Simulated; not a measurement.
# CH8B2O2Si: molecular dynamics, part 2 of 2

Purpose: to follow the molecule's vibrations and see whether its bonds hold. The start is relaxed first. Runs: 40 steps of 4 fs under a Nosé-Hoover thermostat at 500 K; 57 steps of 0.5 fs under a Langevin thermostat at 300 K. SMILES of the start: BC[SiH2]OBO.

RKS PBE0/STO-3G. Earlier steps stand in the parts before.

### 8 Positions and forces

Positions (Å) and forces (eV/Å):

```xyz
14
time_fs=4.0 T=147 dE=0.2581
B    -1.053   -1.929    0.549   -0.236    0.717    1.058
C     0.148   -1.409   -0.311   -1.921   -1.076    0.403
Si    0.916    0.038    0.540    1.782    0.792   -0.333
O    -0.157    1.313    0.747   -0.559    1.129   -0.604
B    -0.455    2.267   -0.200   -0.142   -1.482    0.677
O     0.036    2.325   -1.470   -0.337    0.800   -0.404
H    -0.907   -2.637    1.494    0.254   -0.014   -0.619
H    -2.148   -1.469    0.481    0.437   -0.199   -0.463
H    -0.232   -1.094   -1.289    0.513   -0.144   -0.180
H     0.887   -2.205   -0.357    0.456    0.009   -0.513
H     1.327   -0.260    1.890    0.193   -0.222   -0.046
H     2.090    0.464   -0.307   -0.879   -0.377    0.810
H    -1.320    3.007    0.086    0.241    0.337   -0.137
H     0.717    1.620   -1.696    0.198   -0.270    0.350
14
time_fs=8.0 T=141 dE=0.2736
B    -1.037   -1.936    0.561    0.749    0.550    0.803
C     0.160   -1.404   -0.301   -1.391   -1.956    0.157
Si    0.918    0.042    0.525    0.327    0.488    1.409
O    -0.160    1.310    0.756   -0.624    1.119   -0.480
B    -0.455    2.264   -0.186   -0.225   -1.629    0.517
O     0.037    2.315   -1.456    0.932   -0.212   -0.869
H    -0.865   -2.634    1.494    0.250   -0.254   -0.332
H    -2.110   -1.492    0.515   -0.375    0.145   -0.555
H    -0.195   -1.096   -1.282    0.146    0.077   -0.422
H     0.927   -2.193   -0.401   -0.080    0.416   -0.115
H     1.355   -0.215    1.885    0.181   -0.280   -0.292
H     1.986    0.458   -0.304    0.943    0.239   -0.442
H    -1.347    2.978    0.064    0.153    0.466    0.001
H     0.781    1.617   -1.653   -0.986    0.830    0.621
14
time_fs=12.0 T=212 dE=0.1653
B    -1.018   -1.940    0.589   -0.083    0.544   -0.396
C     0.147   -1.426   -0.297   -0.772   -0.255   -1.407
Si    0.921    0.042    0.516    0.717    0.968    0.248
O    -0.165    1.319    0.759   -0.078   -0.092    0.291
B    -0.457    2.244   -0.174   -1.524    0.441   -0.272
O     0.043    2.313   -1.441   -0.382    0.833   -0.107
H    -0.783   -2.679    1.456   -0.040   -0.287    0.235
H    -2.117   -1.497    0.475    0.474   -0.248   -0.004
H    -0.145   -1.088   -1.320   -0.170   -0.147    0.770
H     0.965   -2.130   -0.468    0.117   -0.337    0.383
H     1.399   -0.223    1.839    0.272   -0.290    0.241
H     2.006    0.507   -0.346   -0.023   -0.223    0.204
H    -1.357    2.997    0.019    0.512   -0.127    0.229
H     0.783    1.657   -1.504    0.979   -0.779   -0.416
14
time_fs=16.5 T=189 dE=0.2626
B    -0.989   -1.943    0.608    0.552   -1.241    0.276
C     0.126   -1.466   -0.313    1.441    0.555   -0.339
Si    0.932    0.038    0.512    0.411    0.541    0.786
O    -0.176    1.329    0.781    0.498   -1.035    0.455
B    -0.477    2.223   -0.167   -0.902    0.939   -0.746
O     0.043    2.328   -1.432    1.909   -1.320    0.058
H    -0.682   -2.743    1.463   -0.695    0.833   -0.533
H    -2.069   -1.527    0.415   -0.088   -0.091    0.441
H    -0.174   -1.071   -1.276   -0.504   -0.004   -0.500
H     1.013   -2.112   -0.501   -0.734   -0.047    0.431
H     1.462   -0.282    1.838   -0.156    0.052   -0.469
H     2.030    0.520   -0.341   -0.285   -0.330    0.241
H    -1.318    3.013    0.012   -0.207    0.079    0.429
H     0.857    1.661   -1.438   -1.242    1.068   -0.530
14
time_fs=20.5 T=227 dE=0.2011
B    -0.953   -1.955    0.611   -0.229   -0.231   -0.506
C     0.130   -1.494   -0.329    0.132    2.188   -0.692
Si    0.944    0.033    0.508   -1.137   -0.085    0.667
O    -0.174    1.323    0.804    0.300   -0.583   -0.377
B    -0.504    2.225   -0.167    0.619   -0.281    0.168
O     0.049    2.344   -1.413   -0.817    0.832   -0.023
H    -0.682   -2.713    1.433   -0.114   -0.399    0.718
H    -2.026   -1.542    0.440   -0.368    0.076    0.378
H    -0.258   -1.043   -1.267    0.311   -0.729    0.230
H     0.962   -2.166   -0.500    0.312   -0.409   -0.214
H     1.494   -0.344    1.778    0.048    0.021    0.295
H     2.002    0.499   -0.309    0.706    0.180   -0.646
H    -1.292    3.033    0.083   -0.579    0.271    0.182
H     0.833    1.745   -1.510    0.816   -0.851   -0.178
14
time_fs=24.5 T=196 dE=0.3012
B    -0.923   -1.971    0.608   -1.367   -0.492    0.784
C     0.134   -1.498   -0.357    1.227    0.355    0.017
Si    0.949    0.028    0.511    0.402   -0.096   -1.085
O    -0.165    1.303    0.823   -0.260    0.377   -1.056
B    -0.523    2.229   -0.165    0.864   -0.546    1.361
O     0.058    2.364   -1.393    0.249    0.210   -0.700
H    -0.685   -2.732    1.486    0.037    0.278   -0.320
H    -2.038   -1.558    0.529    0.533   -0.109    0.109
H    -0.283   -1.075   -1.274    0.151   -0.353   -0.370
H     0.936   -2.267   -0.537   -0.653    1.084   -0.023
H     1.534   -0.412    1.744    0.019    0.162    0.344
H     2.038    0.493   -0.396   -0.649   -0.285    0.581
H    -1.331    3.070    0.155    0.507   -0.828   -0.474
H     0.872    1.777   -1.628   -1.058    0.244    0.834
14
time_fs=28.5 T=171 dE=0.3653
B    -0.901   -1.997    0.609   -0.454   -0.562    1.139
C     0.148   -1.492   -0.376   -1.022    1.044    0.216
Si    0.945    0.019    0.513    1.456   -0.613   -0.885
O    -0.154    1.280    0.827   -0.640    0.928   -1.142
B    -0.520    2.227   -0.151    2.171   -1.748    0.522
O     0.067    2.386   -1.383   -1.893    1.546    0.412
H    -0.663   -2.758    1.503    0.211    0.357   -0.700
H    -1.992   -1.582    0.632   -0.170    0.212   -0.236
H    -0.285   -1.119   -1.316    0.166   -0.115    0.166
H     0.884   -2.247   -0.579    1.052   -0.296   -0.182
H     1.577   -0.449    1.760   -0.466    0.478   -0.479
H     2.028    0.469   -0.429   -0.786   -0.249    0.826
H    -1.312    3.020    0.163   -0.371    0.157   -0.080
H     0.820    1.826   -1.688    0.746   -1.138    0.423
```

Reading of run 2. Against a set 300 K the second half averages 204 K with a spread of 24 K; 19 meV/atom has gone into potential energy, and a thermostat that acts over some 50 fs has not made it up in 28 fs. No bond forms or breaks.

### 9 Summary of results

What follows sums up all 2 parts.

| quantity | value |
| --- | --- |
| relaxation of the start | 27 moves, 1.915 eV lower |
| run 1: length | 40 steps of 4 fs |
| run 1: temperature, first and last step | 500 and 1814 K |
| run 1: temperature, second half | mean 16049 K, from 513 to 84231 K |
| run 1: potential energy, second half | +4577 meV/atom from this run's first step |
| run 1: largest change of the conserved energy | 474018.64 meV/atom |
| run 1: bonds formed or broken | 14 |
| run 2: length | 57 steps of 0.5 fs |
| run 2: temperature, first and last step | 279 and 171 K |
| run 2: temperature, second half | mean 204 K, from 167 to 255 K |
| run 2: potential energy, second half | +19 meV/atom from this run's first step |
| run 2: bonds formed or broken | 0 |

**Reading.** Mean temperatures of the second halves: none that means anything (unstable run), 204 K. Bonds changed in run 1 (an artefact of the unstable or too long step). Averages from a run of 28 fs with 14 atoms are rough. The nuclei move classically, without zero-point motion, which matters most for hydrogen. In so small a basis the energies are only a sketch.

Wall time of the runs with 14 atoms in the input: PBE0/STO-3G relaxation, 2.1 min; PBE0/STO-3G dynamics (2 runs), 3.2 to 13 min each. They ran on one thread of Arm Neoverse V1. Launch command: `dft run input.yaml --threads 1 --pin off --max-ram 2048MiB --backend cpu --events-out ev --progress --plain --runs-dir out`. This isn't a like-for-like benchmark. The hosts were shared, and the program was a development build.
